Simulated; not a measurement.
# C8H24O4Si4: relaxing the atoms, batch in weak fields and harmonic vibrations, part 2 of 3

The task, for C8H24O4Si4: 4 runs in a chain (relaxing the atoms, batch in weak fields and harmonic vibrations).

DFT B3LYP+D3(BJ), Gaussian basis def2-SVP, and further levels as typed in the inputs.

## 3. Relaxing the atoms: PBE0+D3(BJ), Gaussian basis def2-TZVP

It takes the final geometry of step 2.

Contents of input.yaml:

```yaml
relax:
  f_tol: 0.001
  max_steps: 200
crystal:
  periodic: [false, false, false]
  atoms:
    - { symbol: C, position_ang: [1.0151807, 2.06480962, -1.98949019] }
    - { symbol: Si, position_ang: [1.32585119, 1.8367704, -0.15875487] }
    - { symbol: C, position_ang: [2.27876901, 3.23858723, 0.61510399] }
    - { symbol: O, position_ang: [2.18554169, 0.43076398, 0.07117688] }
    - { symbol: Si, position_ang: [1.87064868, -1.16946384, 0.4002356] }
    - { symbol: C, position_ang: [3.39199616, -2.15573802, -0.02647997] }
    - { symbol: C, position_ang: [1.35691566, -1.32867908, 2.19383446] }
    - { symbol: O, position_ang: [0.6260113, -1.68967363, -0.57462754] }
    - { symbol: Si, position_ang: [-1.01580306, -1.70461557, -0.82262809] }
    - { symbol: C, position_ang: [-1.81935542, -2.8107953, 0.45637459] }
    - { symbol: C, position_ang: [-1.33360622, -2.2574703, -2.57322221] }
    - { symbol: O, position_ang: [-1.6130619, -0.15932268, -0.66084674] }
    - { symbol: Si, position_ang: [-1.68528142, 1.16828313, 0.33929083] }
    - { symbol: C, position_ang: [-2.44615689, 0.70011937, 1.98051801] }
    - { symbol: C, position_ang: [-2.64772874, 2.49280685, -0.55666513] }
    - { symbol: O, position_ang: [-0.13577958, 1.69906986, 0.63763731] }
    - { symbol: H, position_ang: [0.46799476, 2.9999487, -2.19114964] }
    - { symbol: H, position_ang: [1.96166261, 2.09235899, -2.552452] }
    - { symbol: H, position_ang: [0.41303793, 1.22579763, -2.37290087] }
    - { symbol: H, position_ang: [1.75502273, 4.19782485, 0.47563435] }
    - { symbol: H, position_ang: [2.39669674, 3.06653986, 1.69671635] }
    - { symbol: H, position_ang: [3.28301314, 3.32471256, 0.17044583] }
    - { symbol: H, position_ang: [3.62891382, -2.04422272, -1.0963895] }
    - { symbol: H, position_ang: [4.26138206, -1.80993034, 0.55502139] }
    - { symbol: H, position_ang: [3.24020059, -3.22706839, 0.18107839] }
    - { symbol: H, position_ang: [2.1778237, -1.03414712, 2.86731682] }
    - { symbol: H, position_ang: [0.50371057, -0.66288198, 2.3988935] }
    - { symbol: H, position_ang: [1.06191861, -2.36082881, 2.44201516] }
    - { symbol: H, position_ang: [-2.91491931, -2.82363284, 0.33863266] }
    - { symbol: H, position_ang: [-1.59233499, -2.45740397, 1.47466632] }
    - { symbol: H, position_ang: [-1.4530372, -3.84641681, 0.36868277] }
    - { symbol: H, position_ang: [-0.83490549, -1.57800674, -3.28251718] }
    - { symbol: H, position_ang: [-2.41191925, -2.25686951, -2.79878427] }
    - { symbol: H, position_ang: [-0.94403572, -3.2738446, -2.74313931] }
    - { symbol: H, position_ang: [-1.84174775, -0.06826421, 2.48788431] }
    - { symbol: H, position_ang: [-3.46297162, 0.29814986, 1.84467332] }
    - { symbol: H, position_ang: [-2.50755763, 1.57435268, 2.64822998] }
    - { symbol: H, position_ang: [-2.17979808, 2.71380908, -1.52903017] }
    - { symbol: H, position_ang: [-3.68414587, 2.17007156, -0.74561039] }
    - { symbol: H, position_ang: [-2.67813555, 3.42451024, 0.03059526] }
basis:
  gaussian: { orbitals: def2-TZVP }
hamiltonian:
  xc: pbe0
  dispersion: d3bj
```

Command:

```console
$ dft run input.yaml --threads 8 --pin off --max-ram 20480MiB --backend cpu --events-out ev --progress --plain --runs-dir out
```

Log:

```text
Warning: RAYON_NUM_THREADS=8 ignored (pool sized by the plan → 8); use --threads N
The last accepted step is kept in <dir> (removed where the run ends without a failure and the disk answers)
Engine: dft, aarch64-unknown-linux-gnu
Functional definition: PBE0
  parameter a = 0.25
  parameter kappa = 0.804
  parameter beta = 0.06672455060314922
  exchange = (1 - a)*pbe_x(kappa = kappa, mu = beta*pi^2/3) + a*exact_x
  correlation = pbe_c(beta = beta)
4172 factors; their error is unknown
mean field evaluation 1: about -48332.4689 eV, gradient 1.5e2 eV
mean field evaluation 2: about -48315.5524 eV, gradient 1.7e2 eV
mean field evaluation 4: about -48376.3373 eV, gradient 6.8e0 eV
mean field evaluation 8: about -48376.4203 eV, gradient 6.8e-2 eV
mean field evaluation 16: about -48376.5381 eV, gradient 3.8e-4 eV
mean field -48376.53809635 eV, -1777.8049842457 hartree, gradient 4.2e-5 eV, S^2 0.000000; 0 other end points of the search recorded, 0 dependent functions left out
the calculation of the forces begins
reference -48376.53815773 eV, -1777.8049865012 hartree; 80, 80 occupied and 584, 584 virtual orbitals, 4172 factors
relax step   1: F+E_penalty+E_count = -48377.79814616 eV  Δ(F+E_penalty+E_count) = +0.000e0 eV  max|allowed force component| = 6.858e-1 eV/Å  Δτ_max = 0.0000 Å  (31 SCF iters, accepted)
these checks for a lower state are left out or cut short: starts, cluster_reference, orbital_swaps, neighbouring_geometries, increment
4172 factors; their error is unknown
mean field -48376.63294187 eV, -1777.8084697543 hartree, gradient 5.8e-6 eV, S^2 0.000000; 0 other end points of the search recorded, 0 dependent functions left out
the calculation of the forces begins
reference -48376.63300275 eV, -1777.8084719916 hartree; 80, 80 occupied and 584, 584 virtual orbitals, 4172 factors
relax step   2: F+E_penalty+E_count = -48377.90537552 eV  Δ(F+E_penalty+E_count) = -1.072e-1 eV  max|allowed force component| = 3.927e-1 eV/Å  Δτ_max = 0.0307 Å  (33 SCF iters, accepted)
these checks for a lower state are left out or cut short: starts, cluster_reference, orbital_swaps, neighbouring_geometries, increment
4172 factors; their error is unknown
mean field evaluation 32: about -48376.6522 eV, gradient 5.2e-6 eV
mean field -48376.65215836 eV, -1777.8091759472 hartree, gradient 5.6e-6 eV, S^2 0.000000; 0 other end points of the search recorded, 0 dependent functions left out
the calculation of the forces begins
reference -48376.65221891 eV, -1777.8091781722 hartree; 80, 80 occupied and 584, 584 virtual orbitals, 4172 factors
relax step   3: F+E_penalty+E_count = -48377.93709676 eV  Δ(F+E_penalty+E_count) = -3.172e-2 eV  max|allowed force component| = 4.668e-2 eV/Å  Δτ_max = 0.0251 Å  (33 SCF iters, accepted)
[... from here on, the SCF cycles and remarks between the steps are left out ...]
relax step   4: F+E_penalty+E_count = -48377.93855002 eV  Δ(F+E_penalty+E_count) = -1.453e-3 eV  max|allowed force component| = 1.436e-1 eV/Å  Δτ_max = 0.0640 Å  (32 SCF iters, accepted)
relax step   5: F+E_penalty+E_count = -48377.94036257 eV  Δ(F+E_penalty+E_count) = -1.813e-3 eV  max|allowed force component| = 2.537e-2 eV/Å  Δτ_max = 0.0209 Å  (33 SCF iters, accepted)
relax step   6: F+E_penalty+E_count = -48377.94066298 eV  Δ(F+E_penalty+E_count) = -3.004e-4 eV  max|allowed force component| = 2.714e-3 eV/Å  Δτ_max = 0.0126 Å  (33 SCF iters, accepted)
relax step   7: F+E_penalty+E_count = -48377.94094680 eV  Δ(F+E_penalty+E_count) = -2.838e-4 eV  max|allowed force component| = 1.416e-2 eV/Å  Δτ_max = 0.0299 Å  (33 SCF iters, accepted)
relax step   8: F+E_penalty+E_count = -48377.94098643 eV  Δ(F+E_penalty+E_count) = -3.964e-5 eV  max|allowed force component| = 9.235e-3 eV/Å  Δτ_max = 0.0109 Å  (33 SCF iters, accepted)
relax step   9: F+E_penalty+E_count = -48377.94103283 eV  Δ(F+E_penalty+E_count) = -4.639e-5 eV  max|allowed force component| = 3.429e-3 eV/Å  Δτ_max = 0.0038 Å  (26 SCF iters, accepted)
relax step  10: F+E_penalty+E_count = -48377.94106790 eV  Δ(F+E_penalty+E_count) = -3.507e-5 eV  max|allowed force component| = 6.593e-3 eV/Å  Δτ_max = 0.0064 Å  (34 SCF iters, accepted)
relax step  11: F+E_penalty+E_count = -48377.94110417 eV  Δ(F+E_penalty+E_count) = -3.627e-5 eV  max|allowed force component| = 8.975e-3 eV/Å  Δτ_max = 0.0111 Å  (33 SCF iters, accepted)
relax step  12: F+E_penalty+E_count = -48377.94113854 eV  Δ(F+E_penalty+E_count) = -3.436e-5 eV  max|allowed force component| = 8.031e-3 eV/Å  Δτ_max = 0.0128 Å  (33 SCF iters, accepted)
relax step  13: F+E_penalty+E_count = -48377.94115802 eV  Δ(F+E_penalty+E_count) = -1.949e-5 eV  max|allowed force component| = 3.903e-3 eV/Å  Δτ_max = 0.0079 Å  (33 SCF iters, accepted)
relax step  14: F+E_penalty+E_count = -48377.94116862 eV  Δ(F+E_penalty+E_count) = -1.059e-5 eV  max|allowed force component| = 3.412e-3 eV/Å  Δτ_max = 0.0045 Å  (34 SCF iters, accepted)
relax step  15: F+E_penalty+E_count = -48377.94117570 eV  Δ(F+E_penalty+E_count) = -7.088e-6 eV  max|allowed force component| = 2.857e-3 eV/Å  Δτ_max = 0.0047 Å  (34 SCF iters, accepted)
relax step  16: F+E_penalty+E_count = -48377.94117855 eV  Δ(F+E_penalty+E_count) = -2.844e-6 eV  max|allowed force component| = 2.241e-3 eV/Å  Δτ_max = 0.0023 Å  (25 SCF iters, accepted)
relax step  17: F+E_penalty+E_count = -48377.94118105 eV  Δ(F+E_penalty+E_count) = -2.506e-6 eV  max|allowed force component| = 1.398e-3 eV/Å  Δτ_max = 0.0023 Å  (26 SCF iters, accepted)
relax step  18: F+E_penalty+E_count = -48377.94118302 eV  Δ(F+E_penalty+E_count) = -1.969e-6 eV  max|allowed force component| = 8.937e-4 eV/Å  Δτ_max = 0.0016 Å  (25 SCF iters, accepted)
relax step  19: F+E_penalty+E_count = -48377.94118391 eV  Δ(F+E_penalty+E_count) = -8.847e-7 eV  max|allowed force component| = 1.612e-3 eV/Å  Δτ_max = 0.0030 Å  (26 SCF iters, accepted)
these checks for a lower state are left out or cut short: starts, cluster_reference, orbital_swaps, neighbouring_geometries, increment
4172 factors; their error is unknown
mean field -48376.67107143 eV, -1777.8098709895 hartree, gradient 8.0e-6 eV, S^2 0.000000; 0 other end points of the search recorded, 0 dependent functions left out
the calculation of the forces begins
reference -48376.67113204 eV, -1777.8098732169 hartree; 80, 80 occupied and 584, 584 virtual orbitals, 4172 factors
relax step  20: F+E_penalty+E_count = -48377.94118466 eV  Δ(F+E_penalty+E_count) = -7.506e-7 eV  max|allowed force component| = 6.774e-4 eV/Å  Δτ_max = 0.0007 Å  (25 SCF iters, accepted)
4172 factors; their error is unknown
mean field evaluation 160: about -48376.6711 eV, gradient 7.9e-3 eV
mean field -48376.67107143 eV, -1777.8098709895 hartree, gradient 8.2e-6 eV, S^2 0.000000; 1 other end points of the search recorded, 0 dependent functions left out
the calculation of the forces begins
reference -48376.67113204 eV, -1777.8098732169 hartree; 80, 80 occupied and 584, 584 virtual orbitals, 4172 factors
Total energy: -48377.94124527 eV, -1777.8565490173 hartree
Atom 0 at     1.070579     2.081587    -1.961514 Å, force    -0.000116     0.000092     0.000071 eV/Å
Atom 1 at     1.299443     1.817585    -0.135158 Å, force     0.000223    -0.000261    -0.000564 eV/Å
Atom 2 at     2.233222     3.194483     0.680551 Å, force     0.000011    -0.000059     0.000040 eV/Å
Atom 3 at     2.130094     0.426482     0.096933 Å, force    -0.000014    -0.000028     0.000078 eV/Å
Atom 4 at     1.844102    -1.159178     0.381846 Å, force     0.000136    -0.000342     0.000072 eV/Å
Atom 5 at     3.353656    -2.113236    -0.110794 Å, force     0.000084     0.000064    -0.000160 eV/Å
Atom 6 at     1.406827    -1.380964     2.176730 Å, force    -0.000094     0.000174    -0.000140 eV/Å
Atom 7 at     0.597972    -1.663533    -0.552024 Å, force     0.000089     0.000586     0.000570 eV/Å
Atom 8 at    -1.020810    -1.697680    -0.771604 Å, force     0.000071    -0.000213    -0.000283 eV/Å
Atom 9 at    -1.792594    -2.824020     0.491273 Å, force     0.000072     0.000142     0.000049 eV/Å
Atom 10 at    -1.350846    -2.247164    -2.510098 Å, force    -0.000017     0.000138     0.000013 eV/Å
Atom 11 at    -1.634027    -0.190938    -0.597683 Å, force    -0.000113    -0.000136     0.000116 eV/Å
Atom 12 at    -1.689077     1.165038     0.315090 Å, force     0.000241    -0.000049    -0.000437 eV/Å
Atom 13 at    -2.462828     0.794921     1.962375 Å, force    -0.000105    -0.000084     0.000049 eV/Å
Atom 14 at    -2.637375     2.441716    -0.640925 Å, force    -0.000106    -0.000046     0.000021 eV/Å
Atom 15 at    -0.165490     1.695224     0.593944 Å, force    -0.000285     0.000122     0.000677 eV/Å
Atom 16 at     0.540896     3.015490    -2.166349 Å, force     0.000046     0.000034    -0.000038 eV/Å
Atom 17 at     2.035509     2.120238    -2.472884 Å, force     0.000112     0.000023    -0.000059 eV/Å
Atom 18 at     0.493426     1.260039    -2.394355 Å, force     0.000050    -0.000034     0.000087 eV/Å
Atom 19 at     1.722369     4.150619     0.543341 Å, force    -0.000083     0.000069    -0.000024 eV/Å
Atom 20 at     2.322573     3.008417     1.753529 Å, force    -0.000008     0.000005     0.000034 eV/Å
Atom 21 at     3.240498     3.282556     0.266444 Å, force     0.000017    -0.000006    -0.000022 eV/Å
Atom 22 at     3.561650    -1.970684    -1.173879 Å, force     0.000092    -0.000100    -0.000129 eV/Å
Atom 23 at     4.227951    -1.780647     0.453804 Å, force    -0.000220    -0.000001    -0.000056 eV/Å
Atom 24 at     3.217597    -3.182591     0.068022 Å, force    -0.000056    -0.000009    -0.000036 eV/Å
Atom 25 at     2.241589    -1.087868     2.818404 Å, force     0.000026     0.000010    -0.000051 eV/Å
Atom 26 at     0.551497    -0.753522     2.441258 Å, force    -0.000162    -0.000014     0.000140 eV/Å
Atom 27 at     1.153868    -2.420006     2.401892 Å, force     0.000032    -0.000065     0.000042 eV/Å
Atom 28 at    -2.878578    -2.857484     0.373148 Å, force    -0.000079    -0.000013    -0.000019 eV/Å
Atom 29 at    -1.575782    -2.480927     1.505995 Å, force    -0.000038    -0.000007    -0.000012 eV/Å
Atom 30 at    -1.409440    -3.842820     0.392345 Å, force     0.000014    -0.000034    -0.000075 eV/Å
Atom 31 at    -0.881724    -1.561543    -3.220004 Å, force     0.000003    -0.000006     0.000011 eV/Å
Atom 32 at    -2.423306    -2.268768    -2.718021 Å, force     0.000027    -0.000054    -0.000003 eV/Å
Atom 33 at    -0.947232    -3.246715    -2.688534 Å, force     0.000028    -0.000072    -0.000014 eV/Å
Atom 34 at    -1.876252     0.054903     2.512467 Å, force     0.000141    -0.000011     0.000034 eV/Å
Atom 35 at    -3.474712     0.400560     1.840761 Å, force     0.000051     0.000126    -0.000013 eV/Å
Atom 36 at    -2.520313     1.697280     2.576087 Å, force    -0.000021     0.000068     0.000061 eV/Å
Atom 37 at    -2.167805     2.619438    -1.611533 Å, force     0.000093    -0.000051    -0.000048 eV/Å
Atom 38 at    -3.663960     2.112858    -0.820278 Å, force    -0.000063     0.000056     0.000028 eV/Å
Atom 39 at    -2.673154     3.390865    -0.100630 Å, force    -0.000079    -0.000013    -0.000013 eV/Å
Dipole moment:    -0.117254    -0.029085     0.046857 e Å
```

Run time: 29 min. Hardware: 8 threads of Arm Neoverse N1, shared host; peak memory 4.3 GiB.

Relaxation path:

```
step  energy from step 1 (eV)  largest force component (eV/Å)
   1                   0.0000                          0.6858
   2                  -0.1072                          0.3927
   3                  -0.1390                          0.0467
   4                  -0.1404                          0.1436
   5                  -0.1422                          0.0254
   6                  -0.1425                          0.0027
   7                  -0.1428                          0.0142
   8                  -0.1428                          0.0092
   9                  -0.1429                          0.0034
  10                  -0.1429                          0.0066
  11                  -0.1430                          0.0090
  12                  -0.1430                          0.0080
  13                  -0.1430                          0.0039
  14                  -0.1430                          0.0034
  15                  -0.1430                          0.0029
  16                  -0.1430                          0.0022
  17                  -0.1430                          0.0014
  18                  -0.1430                          0.0009
  19                  -0.1430                          0.0016
  20                  -0.1430                          0.0007
```

Step 1 is the start.

Before: Bond lengths (14 of 40 bonds, heavy atoms first): C1–Si2 1.871 Å, Si2–C3 1.863 Å, Si2–O4 1.664 Å, O4–Si5 1.664 Å, Si5–C6 1.863 Å, Si5–C7 1.873 Å, Si5–O8 1.664 Å, O8–Si9 1.661 Å, Si9–C10 1.872 Å, Si9–C11 1.863 Å, Si9–O12 1.665 Å, O12–Si13 1.664 Å, Si13–C14 1.869 Å, Si13–C15 1.866 Å. Angles (14 of 76 angles, heavy atoms first): C1–Si2–C3 113.6°, C1–Si2–O4 108.9°, C1–Si2–O16 109.3°, C3–Si2–O4 108.3°, C3–Si2–O16 108.2°, O4–Si2–O16 108.5°, Si2–O4–Si5 137.9°, O4–Si5–C6 108.0°, O4–Si5–C7 108.9°, O4–Si5–O8 109.0°, C6–Si5–C7 113.5°, C6–Si5–O8 108.1°, C7–Si5–O8 109.2°, Si5–O8–Si9 146.1°.

After: Bond lengths (14 of 40 bonds, heavy atoms first): C1–Si2 1.859 Å, Si2–C3 1.853 Å, Si2–O4 1.637 Å, O4–Si5 1.636 Å, Si5–C6 1.852 Å, Si5–C7 1.861 Å, Si5–O8 1.637 Å, O8–Si9 1.634 Å, Si9–C10 1.860 Å, Si9–C11 1.853 Å, Si9–O12 1.636 Å, O12–Si13 1.635 Å, Si13–C14 1.857 Å, Si13–C15 1.856 Å. Angles (14 of 76 angles, heavy atoms first): C1–Si2–C3 112.9°, C1–Si2–O4 108.8°, C1–Si2–O16 109.7°, C3–Si2–O4 108.3°, C3–Si2–O16 108.0°, O4–Si2–O16 109.1°, Si2–O4–Si5 139.4°, O4–Si5–C6 108.1°, O4–Si5–C7 108.9°, O4–Si5–O8 109.4°, C6–Si5–C7 112.7°, C6–Si5–O8 108.1°, C7–Si5–O8 109.6°, Si5–O8–Si9 146.9°.

## 4. Batch in weak fields

It takes final geometries of earlier steps.

Contents of input.yaml:

```yaml
hamiltonian:
  xc: pbe0
  dispersion: d3bj
batch:
  members: [f0p.yaml, f0m.yaml, f1p.yaml, f1m.yaml, f2p.yaml, f2m.yaml]
output:
  forces: true
scf:
  lower_state_search: "off"
# f0m.yaml, one of 6 members:
crystal:
  periodic: [false, false, false]
  atoms:
    - { symbol: C, position_ang: [1.07057859, 2.08158654, -1.96151408] }
    - { symbol: Si, position_ang: [1.29944332, 1.81758457, -0.1351581] }
    - { symbol: C, position_ang: [2.23322184, 3.19448251, 0.68055094] }
    - { symbol: O, position_ang: [2.13009443, 0.42648176, 0.09693333] }
    - { symbol: Si, position_ang: [1.84410213, -1.15917797, 0.38184602] }
    - { symbol: C, position_ang: [3.35365591, -2.11323569, -0.11079416] }
    - { symbol: C, position_ang: [1.40682719, -1.38096446, 2.17672957] }
    - { symbol: O, position_ang: [0.59797212, -1.66353304, -0.55202421] }
    - { symbol: Si, position_ang: [-1.02081026, -1.69767966, -0.77160391] }
    - { symbol: C, position_ang: [-1.79259423, -2.82402006, 0.49127316] }
    - { symbol: C, position_ang: [-1.35084601, -2.24716431, -2.5100983] }
    - { symbol: O, position_ang: [-1.6340273, -0.1909382, -0.59768326] }
    - { symbol: Si, position_ang: [-1.6890771, 1.16503774, 0.31508963] }
    - { symbol: C, position_ang: [-2.46282846, 0.79492124, 1.96237546] }
    - { symbol: C, position_ang: [-2.63737516, 2.44171645, -0.64092502] }
    - { symbol: O, position_ang: [-0.1654903, 1.69522416, 0.5939438] }
    - { symbol: H, position_ang: [0.54089593, 3.01548974, -2.16634948] }
    - { symbol: H, position_ang: [2.03550873, 2.12023813, -2.47288357] }
    - { symbol: H, position_ang: [0.49342573, 1.26003934, -2.39435521] }
    - { symbol: H, position_ang: [1.72236879, 4.15061917, 0.54334072] }
    - { symbol: H, position_ang: [2.32257284, 3.0084171, 1.75352871] }
    - { symbol: H, position_ang: [3.24049812, 3.28255617, 0.26644355] }
    - { symbol: H, position_ang: [3.56164991, -1.97068402, -1.1738793] }
    - { symbol: H, position_ang: [4.22795107, -1.7806466, 0.45380419] }
    - { symbol: H, position_ang: [3.21759713, -3.18259108, 0.06802225] }
    - { symbol: H, position_ang: [2.24158912, -1.08786796, 2.81840368] }
    - { symbol: H, position_ang: [0.55149722, -0.75352195, 2.44125751] }
    - { symbol: H, position_ang: [1.15386779, -2.42000557, 2.40189221] }
    - { symbol: H, position_ang: [-2.87857821, -2.85748382, 0.37314838] }
    - { symbol: H, position_ang: [-1.57578234, -2.48092695, 1.5059954] }
    - { symbol: H, position_ang: [-1.40943972, -3.84282049, 0.39234536] }
    - { symbol: H, position_ang: [-0.88172409, -1.56154335, -3.22000397] }
    - { symbol: H, position_ang: [-2.42330647, -2.2687677, -2.71802091] }
    - { symbol: H, position_ang: [-0.94723231, -3.2467148, -2.68853435] }
    - { symbol: H, position_ang: [-1.87625187, 0.05490349, 2.512467] }
    - { symbol: H, position_ang: [-3.47471211, 0.40055993, 1.84076119] }
    - { symbol: H, position_ang: [-2.52031335, 1.69727963, 2.57608676] }
    - { symbol: H, position_ang: [-2.16780465, 2.61943755, -1.61153346] }
    - { symbol: H, position_ang: [-3.66396033, 2.11285776, -0.82027792] }
    - { symbol: H, position_ang: [-2.67315374, 3.3908647, -0.10062963] }
basis:
  gaussian:
    orbitals: def2-TZVP
    point_charges:
      - { charge: 2.500062, position_ang: [60.0, 0.0, -1.0e-06] }
      - { charge: -2.500062, position_ang: [-60.0, 0.0, -1.0e-06] }
```

Log (excerpt; [...] marks lines left out):

```text
Warning: RAYON_NUM_THREADS=8 ignored (pool sized by the plan → 8); use --threads N
[...]
Functional definition: PBE0
[...]
Member 1: Total energy: -48377.94399810 eV, -1777.8566501821 hartree
Member 1: Atom 0 at     1.070579     2.081587    -1.961514 Å, force     0.005663     0.001492     0.000376 eV/Å
Member 1: Atom 1 at     1.299443     1.817585    -0.135158 Å, force    -0.042568    -0.003415     0.002378 eV/Å
[...]
Member 2: Atom 18 at     0.493426     1.260039    -2.394355 Å, force    -0.001177    -0.000060    -0.002108 eV/Å
Member 2: Atom 19 at     1.722369     4.150619     0.543341 Å, force     0.001208    -0.001430     0.000249 eV/Å
Member 2: Atom 20 at     2.322573     3.008417     1.753529 Å, force     0.000170     0.001705     0.000539 eV/Å
Member 2: Atom 21 at     3.240498     3.282556     0.266444 Å, force    -0.000453     0.001513     0.000188 eV/Å
Member 2: Atom 22 at     3.561650    -1.970684    -1.173879 Å, force    -0.000112     0.001478     0.000197 eV/Å
```

[end of part 2 of 3]
